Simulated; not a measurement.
# TlBiPd3: a trial structure relaxed, part 3 of 3

Aim: relax a trial structure of TlBiPd3 and see where it ends.

DFT PBE, scalar-relativistic, plane waves, PAW. The steps go on from the part before.

### Step 5. Final relaxation

The end of the coarse run is made exact in the group found at a tolerance of 0.06 Å and reduced to its primitive cell.

Contents of input.yaml:

```yaml
crystal:
  lattice:
    - [5.1677607143, 0.0, 0.0]
    - [0.0, 5.1677607143, 0.0]
    - [0.0, 0.0, 5.1677607143]
  atoms:
    - { symbol: Tl, position: [0.5, 0.5, 0.5] }
    - { symbol: Bi, position: [0.0, 0.0, 0.0] }
    - { symbol: Pd, position: [0.5, 0.0, 0.0] }
    - { symbol: Pd, position: [0.0, 0.5, 0.0] }
    - { symbol: Pd, position: [0.0, 0.0, 0.5] }
basis:
  ecutwfc: 420
kpoints:
  mp_grid: { grid: [8, 8, 8] }
hamiltonian:
  xc: pbe
scf:
  occupations: { method: gaussian, width: 0.1 }
output:
  forces: true
  stress: true
  eigenvalues: true
relax:
  adjacent_minimum: "off"
  f_tol: 0.01
  max_steps: 80
  cell: { stress_tol: 0.05 }
```

The run is started by

```bash
> dft run input.yaml --threads 1 --pin off --max-ram 2048MiB --backend cpu --events-out ev --progress --plain --runs-dir out
```

Log:

```text
Warning: RAYON_NUM_THREADS=1 ignored (pool sized by the plan → 1); use --threads N
Engine: dft, aarch64-unknown-linux-gnu
Pseudopotentials: kind: paw
Pseudopotential: Tl, paw, valence charge 13, recommended cutoff 420 eV (normal), Tl.paw
Pseudopotential: Bi, paw, valence charge 15, recommended cutoff 420 eV (normal), Bi.paw
Pseudopotential: Pd, paw, valence charge 18, recommended cutoff 420 eV (normal), Pd.paw
Functional definition: PBE
  parameter kappa = 0.804
  parameter beta = 0.06672455060314922
  exchange = pbe_x(kappa = kappa, mu = beta*pi^2/3)
  correlation = pbe_c(beta = beta)
Crystal: 5 atoms, lattice volume = 138.009 Å³
Basis set: ecut = 420 eV, 2721 PW (Γ), exchange–correlation on 72×72×72 points (8 copies of the dense FFT grid, shifted against one another)
Bands: 50, of which v1, the nominal top of the filled ones, is band 41 counted from 1 (40 counted from 0)
Symmetry: 48 space group operations
Space group: Pm-3m (ITA 221), of the structure as read, at distance tolerance 5.2e-5 Å
k-points: 35 of 512
Non-local potential: Tl, projectors of the file, l = 0: 2, l = 1: 2, l = 2: 2, l = 3: 1
Non-local potential: Bi, projectors of the file, l = 0: 2, l = 1: 2, l = 2: 2, l = 3: 2
Non-local potential: Pd, projectors of the file, l = 0: 2, l = 1: 2, l = 2: 2, l = 3: 1
PAW form: soft (Blöchl's): semilocal exchange-correlation on the pseudo side does not see the compensation charge
PAW one-centre angular grid: Tl, 590 points (default); XC on 64 Gauss nodes
PAW one-centre angular grid: Bi, 590 points (default); XC on 64 Gauss nodes
PAW one-centre angular grid: Pd, 590 points (default); XC on 64 Gauss nodes
Initial density: superposition of atomic densities (neutral atoms: chi_scale 0, normalization atom), corrected by the library's trained network
Initial wavefunctions: pseudopotential atomic-orbital guess
Functional: x = pbe(κ = 0.804, μ = 0.2195149727645171), c = pbe(β = 0.06672455060314922)
SCF iter   1: F=—  HF=-44757.069096 eV  |F-HF|=—  |Δ(HF+E_count)|=         —  Δρ=3.61e-3  dr2=4.37e-2  ethr=1.77e-3  ⟨swp⟩=7.3  Hψ=7214  notcnv=0  defer=27
preconditioner: auto → LDOS  [metal: Δε(μ)=0.036 eV  Ē_g=11.576 eV  σ=0.100 eV  W_gap=0.20  n_scr=32 (ndim 8)  ℏωp=24.1 eV  f_vac=0.025  D(μ)=4.23/eV (n_scr^D=26)  β→1.0]
SCF iter   2: F=—  HF=-44757.059796 eV  |F-HF|=—  |Δ(HF+E_count)|=   9.30e-3  Δρ=1.19e-3  dr2=4.37e-3  ethr=5.33e-5  ⟨swp⟩=1.9  Hψ=2608  notcnv=0  defer=36
SCF iter   3: F=—  HF=-44757.058816 eV  |F-HF|=—  |Δ(HF+E_count)|=   9.79e-4  Δρ=1.07e-3  dr2=1.56e-3  ethr=5.33e-6  ⟨swp⟩=2.0  Hψ=2441  notcnv=0  defer=36
SCF iter   4: F=—  HF=-44757.058501 eV  |F-HF|=—  |Δ(HF+E_count)|=   3.15e-4  Δρ=2.74e-4  dr2=1.20e-4  ethr=1.91e-6  ⟨swp⟩=2.0  Hψ=2445  notcnv=0  defer=36
SCF iter   5: F=—  HF=-44757.058457 eV  |F-HF|=—  |Δ(HF+E_count)|=   4.39e-5  Δρ=6.42e-5  dr2=7.44e-6  ethr=1.46e-7  ⟨swp⟩=2.0  Hψ=2441  notcnv=0  defer=36
SCF iter   6: F=—  HF=-44757.058484 eV  |F-HF|=—  |Δ(HF+E_count)|=   2.73e-5  Δρ=2.55e-5  dr2=6.56e-7  ethr=9.07e-9  ⟨swp⟩=2.0  Hψ=2439  notcnv=0  defer=36
SCF iter   7: F=-44757.058484 eV  HF=-44757.058484 eV  |F-HF|=5.17e-8  |Δ(HF+E_count)|=   9.21e-8  Δρ=6.96e-6  dr2=7.12e-8  ethr=1.22e-10  ⟨swp⟩=11.6  Hψ=9047  notcnv=0
SCF 1 converged in 7 iterations: F = -44757.058484 eV  dr2 = 7.12e-8
relax step   1: F+E_penalty+E_count = -44757.05848430 eV  Δ(F+E_penalty+E_count) = +0.000e0 eV  max|allowed force component| = 8.738e-29 eV/Å  Δτ_max = 0.0000 Å  P = +0.086 GPa  Ω = 138.009 Å³  (7 SCF iters, dr2 threshold 1.00e-7 eV, accepted)
Crystal: 5 atoms, lattice volume = 138.276 Å³
Initial density: handed on by an earlier stage of this run
Initial wavefunctions: those handed on with the density
iter 1 solved again at ethr=1.00e-7 eV; its pass at ethr=3.10e-3 eV (dr2=8.24e-5 eV) is discarded
SCF iter   1: F=—  HF=-44757.058478 eV  |F-HF|=—  |Δ(HF+E_count)|=         —  Δρ=2.16e-4  dr2=1.24e-4  ethr=1.00e-7  ⟨swp⟩=2.0  Hψ=7163  notcnv=0
preconditioner: auto → LDOS  [metal: Δε(μ)=0.009 eV  Ē_g=11.590 eV  σ=0.100 eV  W_gap=0.05  n_scr=32 (ndim 8)  ℏωp=24.0 eV  f_vac=0.019  D(μ)=4.73/eV (n_scr^D=32)  β→1.0]
SCF iter   2: F=—  HF=-44757.058460 eV  |F-HF|=—  |Δ(HF+E_count)|=   1.86e-5  Δρ=1.20e-4  dr2=1.29e-5  ethr=1.00e-7  ⟨swp⟩=2.0  Hψ=2348  notcnv=0
SCF iter   3: F=—  HF=-44757.058469 eV  |F-HF|=—  |Δ(HF+E_count)|=   9.22e-6  Δρ=6.97e-5  dr2=8.51e-6  ethr=1.57e-8  ⟨swp⟩=2.0  Hψ=3188  notcnv=0
SCF iter   4: F=—  HF=-44757.058467 eV  |F-HF|=—  |Δ(HF+E_count)|=   1.46e-6  Δρ=2.29e-5  dr2=1.35e-6  ethr=1.04e-8  ⟨swp⟩=2.1  Hψ=2281  notcnv=0
SCF iter   5: F=—  HF=-44757.058467 eV  |F-HF|=—  |Δ(HF+E_count)|=   2.75e-7  Δρ=6.38e-6  dr2=6.30e-8  ethr=1.65e-9  ⟨swp⟩=2.7  Hψ=2640  notcnv=0
SCF iter   6: F=-44757.058467 eV  HF=-44757.058467 eV  |F-HF|=1.70e-9  |Δ(HF+E_count)|=   1.70e-8  Δρ=1.02e-6  dr2=2.77e-9  ethr=2.26e-11  ⟨swp⟩=5.1  Hψ=6044  notcnv=0
SCF 2 converged in 6 iterations: F = -44757.058467 eV  dr2 = 2.77e-9
relax step   2: F+E_penalty+E_count = -44757.05846698 eV  Δ(F+E_penalty+E_count) = +1.733e-5 eV  max|allowed force component| = 1.136e-29 eV/Å  Δτ_max = 0.0000 Å  P = -0.007 GPa  Ω = 138.276 Å³  energy of the carried Pulay correction = -8.306e-5 eV  (6 SCF iters, dr2 threshold 1.85e-8 eV, accepted)
Initial wavefunctions: pseudopotential atomic-orbital guess (no wavefunctions were taken with the density)
iter 1 solved again at ethr=1.20e-7 eV; its pass at ethr=3.10e-3 eV (dr2=9.81e-5 eV) is discarded
SCF iter   1: F=—  HF=-44757.058532 eV  |F-HF|=—  |Δ(HF+E_count)|=         —  Δρ=3.69e-6  dr2=6.07e-9  ethr=1.20e-7  ⟨swp⟩=3.1  Hψ=11910  notcnv=0
eigensolver tolerance schedule: the retry pair's looser diagonalisation over-reported the residual by 16152.67 of it (diagonalisation noise at 1.65 of the residual, at the tolerance the schedule requests for it); recorded, not acted on — ethr = c·dr2/N_el stays at c = 1.0e-1
preconditioner: auto → LDOS  [metal: Δε(μ)=0.009 eV  Ē_g=11.590 eV  σ=0.100 eV  W_gap=0.05  n_scr=32 (ndim 8)  ℏωp=24.0 eV  f_vac=0.019  D(μ)=4.72/eV (n_scr^D=32)  β→1.0]
SCF iter   2: F=—  HF=-44757.058534 eV  |F-HF|=—  |Δ(HF+E_count)|=   1.78e-6  Δρ=2.00e-6  dr2=3.49e-9  ethr=7.40e-12  ⟨swp⟩=4.0  Hψ=5005  notcnv=0
SCF iter   3: F=—  HF=-44757.058534 eV  |F-HF|=—  |Δ(HF+E_count)|=  6.18e-10  Δρ=4.68e-7  dr2=3.63e-10  ethr=4.25e-12  ⟨swp⟩=2.0  Hψ=2766  notcnv=0
SCF iter   4: F=—  HF=-44757.058534 eV  |F-HF|=—  |Δ(HF+E_count)|=  8.73e-11  Δρ=2.17e-7  dr2=9.59e-11  ethr=1.00e-12  ⟨swp⟩=2.5  Hψ=2665  notcnv=0
SCF iter   5: F=-44757.058534 eV  HF=-44757.058534 eV  |F-HF|=7.28e-12  |Δ(HF+E_count)|=  1.46e-11  Δρ=8.68e-8  dr2=8.39e-12  ethr=1.00e-12  ⟨swp⟩=6.1  Hψ=6381  notcnv=0
SCF 3 converged in 5 iterations: F = -44757.058534 eV  dr2 = 8.39e-12
relax step   3: F+E_penalty+E_count = -44757.05853412 eV  Δ(F+E_penalty+E_count) = -6.714e-5 eV  max|allowed force component| = 3.250e-29 eV/Å  Δτ_max = 0.0000 Å  P = -0.007 GPa  Ω = 138.276 Å³  stress off target by 7.24e-3 GPa  SCF on the basis re-selected at this cell (its energy is not comparable with the rows above)  (5 SCF iters)
basis re-selected at this cell: Δ(F+E_penalty+E_count) = -6.714e-5 eV, ΔP = -0.000 GPa vs the last step (what re-selecting the basis moved, of the pressure what is left beyond the Pulay correction that the steps carried, after the strain that the cell walked since its last selection, with what the two solves' SCF thresholds leave and, on support functions, any second-order correction that the steps lacked; it is no measure of the basis error at this ecutwfc). This SCF's stress stands 7.24e-3 GPa from its target on what of the cell is left free (relax.cell.stress_tol is 5.00e-2 GPa) and its largest allowed force component is 3.25e-29 eV/Å (relax.f_tol is 1.00e-2 eV/Å): within both
SCF converged after 5 iterations
Free energy (F): -44757.058534 eV
Harris-Foulkes:  -44757.058534 eV  (|F-HF|=7.28e-12)
Internal energy: -44757.034940 eV  (E = F + TS)
E sigma→0 (E₀):  -44757.046737 eV
Entropy (-TS):   -0.023594 eV (-4.719 meV/atom)
Fermi energy:    9.354015 eV
--- Per-component energies (eV) ---
  E_band       = -1029.262093
  E_kinetic    = 2182.105820
  E_local      = -11211.724889  (includes V_loc(G=0)·N_el)
  E_nonlocal   = 1536.631294
  E_hartree    = 4467.380656
  E_xc         = -882.489293
  E_vxc        = -913.534993  (∫ρ·V_xc dr)
  E_paw        = -32085.388011  (= ΣΔE_a)
  E_vpaw       = -1557.501007  (= ΣTr[D̂ρ^β])
  E_aug_tail   = 0.000280  (compensation charges beyond the density's cutoff)
  E_ewald      = -8763.550796
  E_smearing   = -0.023594  (= −TS)
  E_closure    = -0.000000  (closes the sum)
  Σ components = -44757.058534   (vs F -44757.058534, Δ=0.00e0)
--- Forces (eV/Å), atoms counted from 1 ---
  atom   1  Tl    -0.00000000     0.00000000    -0.00000000
  atom   2  Bi     0.00000000    -0.00000000    -0.00000000
  atom   3  Pd     0.00000000    -0.00000000     0.00000000
  atom   4  Pd     0.00000000    -0.00000000    -0.00000000
  atom   5  Pd     0.00000000     0.00000000    -0.00000000
  max |Σ_I F_I| component: 1.77e-29 eV/Å
--- Stress (GPa, compression-positive) ---
       -0.007236      -0.000000       0.000000
       -0.000000      -0.007236      -0.000000
        0.000000      -0.000000      -0.007236
  P = ⅓ Tr σ = -0.0072 GPa (-0.072 kbar)
--- Band table (eV; the first three rows and the last of 35) ---
  k-point 0: bands = ["-73.8309", "-73.8302", "-73.8302", "-39.9646", "-39.9646", "-39.9646", "-39.4358", "-39.4358", "-39.4358", "-39.4348", "-39.4348", "-39.4348", "-13.0902", "-13.0902", "-12.9310", "-12.9310", "-12.9310", "-2.2003", "-0.9475", "-0.9475", "-0.9399", "-0.9399", "-0.9399", "4.0495", "7.0620", "7.0620", "7.0620", "7.6763", "7.6763", "7.7982", "7.7982", "7.9951", "7.9951", "7.9951", "8.2749", "8.2749", "8.2749", "8.2857", "8.2857", "8.2857", "8.7119", "8.9135", "12.4586", "12.4586", "12.7754", "12.7754", "12.7754", "13.3501", "16.6517", "16.6517"]
  k-point 1: bands = ["-73.8309", "-73.8302", "-73.8302", "-39.9651", "-39.9646", "-39.9646", "-39.4358", "-39.4358", "-39.4358", "-39.4348", "-39.4348", "-39.4348", "-13.0902", "-13.0831", "-12.9309", "-12.9303", "-12.9303", "-2.1550", "-0.9471", "-0.9451", "-0.9401", "-0.9401", "-0.9397", "4.0779", "7.0046", "7.0149", "7.0149", "7.0674", "7.6887", "7.6916", "7.7504", "7.7504", "7.8188", "8.2089", "8.2581", "8.2581", "8.2663", "8.2857", "8.6368", "8.6368", "8.6859", "9.0995", "11.9635", "12.4823", "12.7979", "12.7979", "13.0215", "14.3298", "16.2706", "16.4791"]
  k-point 2: bands = ["-73.8308", "-73.8303", "-73.8302", "-39.9662", "-39.9646", "-39.9646", "-39.4358", "-39.4357", "-39.4357", "-39.4349", "-39.4349", "-39.4348", "-13.0902", "-13.0659", "-12.9309", "-12.9288", "-12.9288", "-2.0392", "-0.9460", "-0.9407", "-0.9407", "-0.9395", "-0.9395", "4.1272", "6.1381", "6.8886", "6.8886", "7.0808", "7.5503", "7.5503", "7.5586", "7.7142", "7.8943", "8.1472", "8.2166", "8.2166", "8.2450", "8.2858", "8.6120", "9.1267", "9.1267", "9.2851", "11.3325", "12.5484", "12.8034", "12.8034", "14.2794", "15.5897", "15.6159", "16.2632"]
  k-point 34: bands = ["-73.8304", "-73.8304", "-73.8304", "-39.9762", "-39.9634", "-39.9634", "-39.4392", "-39.4392", "-39.4392", "-39.4315", "-39.4315", "-39.4315", "-13.0163", "-13.0163", "-12.9221", "-12.9221", "-12.9221", "-1.0929", "-0.9512", "-0.9512", "-0.9512", "-0.9234", "-0.9234", "4.6703", "4.7395", "4.7395", "4.7395", "7.4290", "7.4290", "7.4290", "7.5925", "7.5925", "7.5925", "8.4176", "8.4176", "8.5109", "8.5109", "8.5109", "8.5699", "9.7528", "9.7528", "9.7528", "10.0196", "10.0196", "10.0196", "17.6785", "18.2904", "18.2904", "18.2904", "18.8499"]
--- Relaxed structure (2 steps of the walk, 2 accepted, 1 SCFs on fresh bases) ---
  F+E_penalty+E_count = -44757.05853412 eV   max|allowed force component| = 3.250e-29 eV/Å   (the final SCF, on the basis selected at the relaxed cell)
  cell:  # Å, volume = 138.2757 Å³
    - [5.171088198255492, 3.209883240645393e-35, -1.6049416203226965e-35]
    - [3.209883240645393e-35, 5.171088198255492, 0.0]
    - [-1.6049416203226965e-35, 0.0, 5.171088198255492]
  atoms:
    - { symbol: Tl, position: [0.5, 0.5, 0.5] }
    - { symbol: Bi, position: [-1.3878511917107108e-36, 8.249465125553177e-38, 1.4557879633329135e-38] }
    - { symbol: Pd, position: [0.5, -6.308414507775876e-38, -3.3968385811101796e-38] }
    - { symbol: Pd, position: [9.414095496219513e-37, 0.5, 3.8821012355544357e-38] }
    - { symbol: Pd, position: [1.6498930251106331e-37, -1.6013667596662047e-37, 0.5] }
```

Run time: 37 s. Hardware: 1 thread of Arm Neoverse V2, shared host; peak memory 0.5 GiB.

The steps of the relaxation:

| step | energy from step 1 (eV/cell) | largest force component (eV/Å) | pressure (GPa) | volume (Å³) |
| --- | --- | --- | --- | --- |
| 1 | 0.0000 | 0.0000 | 0.09 | 138.01 |
| 2 | 0.0000 | 0.0000 | -0.01 | 138.28 |
| 3 | -0.0001 | 0.0000 | -0.01 | 138.28 |

Step 1 is the start. Step 3 repeats the geometry before it on a plane-wave basis chosen anew for that cell, so its energy need not be comparable with the rows above.

|  | before | after | change |
| --- | --- | --- | --- |
| a (Å) | 5.168 | 5.171 | +0.1 % |
| b (Å) | 5.168 | 5.171 | +0.1 % |
| c (Å) | 5.168 | 5.171 | +0.1 % |
| volume (Å³/atom) | 27.60 | 27.66 | +0.2 % |
| shortest distance (Å) | 2.584 | 2.586 | +0.1 % |
| space group (0.01 Å) | Pm-3m | Pm-3m | same |

The run keeps the 48 symmetry operations of the start, so it could not have lowered the symmetry.

### Step 6. Variant: mp_grid.shift [0.5, 0.5, 0.5]

Contents of input.yaml:

```yaml
crystal:
  lattice:
    - [5.1710881983, 0.0, 0.0]
    - [0.0, 5.1710881983, 0.0]
    - [0.0, 0.0, 5.1710881983]
  atoms:
    - { symbol: Tl, position: [0.5, 0.5, 0.5] }
    - { symbol: Bi, position: [0.0, 0.0, 0.0] }
    - { symbol: Pd, position: [0.5, 0.0, 0.0] }
    - { symbol: Pd, position: [0.0, 0.5, 0.0] }
    - { symbol: Pd, position: [0.0, 0.0, 0.5] }
basis:
  ecutwfc: 420
kpoints:
  mp_grid: { grid: [8, 8, 8], shift: [0.5, 0.5, 0.5] }
hamiltonian:
  xc: pbe
scf:
  occupations: { method: gaussian, width: 0.1 }
output:
  forces: true
  eigenvalues: true
  stress: true
```

The run is started by

```bash
> dft run input.yaml --threads 1 --pin off --max-ram 2048MiB --backend cpu --events-out ev --progress --plain --runs-dir out
```

Log, cut to the lines that bear on the results:

```text
Warning: RAYON_NUM_THREADS=1 ignored (pool sized by the plan → 1); use --threads N
[...]
[... 5 set-up lines as earlier in the session ...]
[...]
Crystal: 5 atoms, lattice volume = 138.276 Å³
[...]
  atom   2  Bi    -0.00000000     0.00000000    -0.00000000
  atom   3  Pd    -0.00000000    -0.00000000     0.00000000
  atom   4  Pd     0.00000000    -0.00000000    -0.00000000
  atom   5  Pd     0.00000000    -0.00000000     0.00000000
[...]
--- Stress (GPa, compression-positive) ---
        0.008754       0.000000       0.000000
        0.000000       0.008754       0.000000
        0.000000       0.000000       0.008754
  P = ⅓ Tr σ = 0.0088 GPa (0.088 kbar)
--- Band table (eV; the first three rows and the last of 20) ---
[...]
```

Wall time 6.7 s (1 thread of Arm Neoverse V2, shared host); peak memory 0.43 GiB.

```csv
run,ending,energy change,pressure (GPa),gap (eV),force (eV/Å),cycles,time
step 5,converged,0,0.0,0.00,0.00,-,37 s
variant,converged,-0.4 meV/atom,0.0,0.00,0.00,7,6.7 s
```

Changing the k-point mesh leaves the energy as it was (-0.4 meV/atom).

### Step 7. Summary of results

This closing draws on all 3 parts. Changes of volume or cell count from the first structure of part 1.

| quantity | value |
| --- | --- |
| symmetry at the end (tolerance 0.05 Å) | space group Pm-3m (No. 221) |
| conventional cell | a = 5.171 Å, b = 5.171 Å, c = 5.171 Å, α = 90.00°, β = 90.00°, γ = 90.00° |
| volume | 27.66 Å³/atom |
| energy over the elements | +0.44 eV/atom |
| gap on the mesh | none (metal) |

What this shows: The space group Pm-3m (No. 221) is kept, and the volume per atom grows by 58.3 % from the first guess. With a positive formation energy it can't be a ground state. No finished test with a distortion of lower symmetry is shown, so the end may be a saddle point. Spin-orbit coupling is left out for Bi, Tl. Other magnetic orders were not searched.
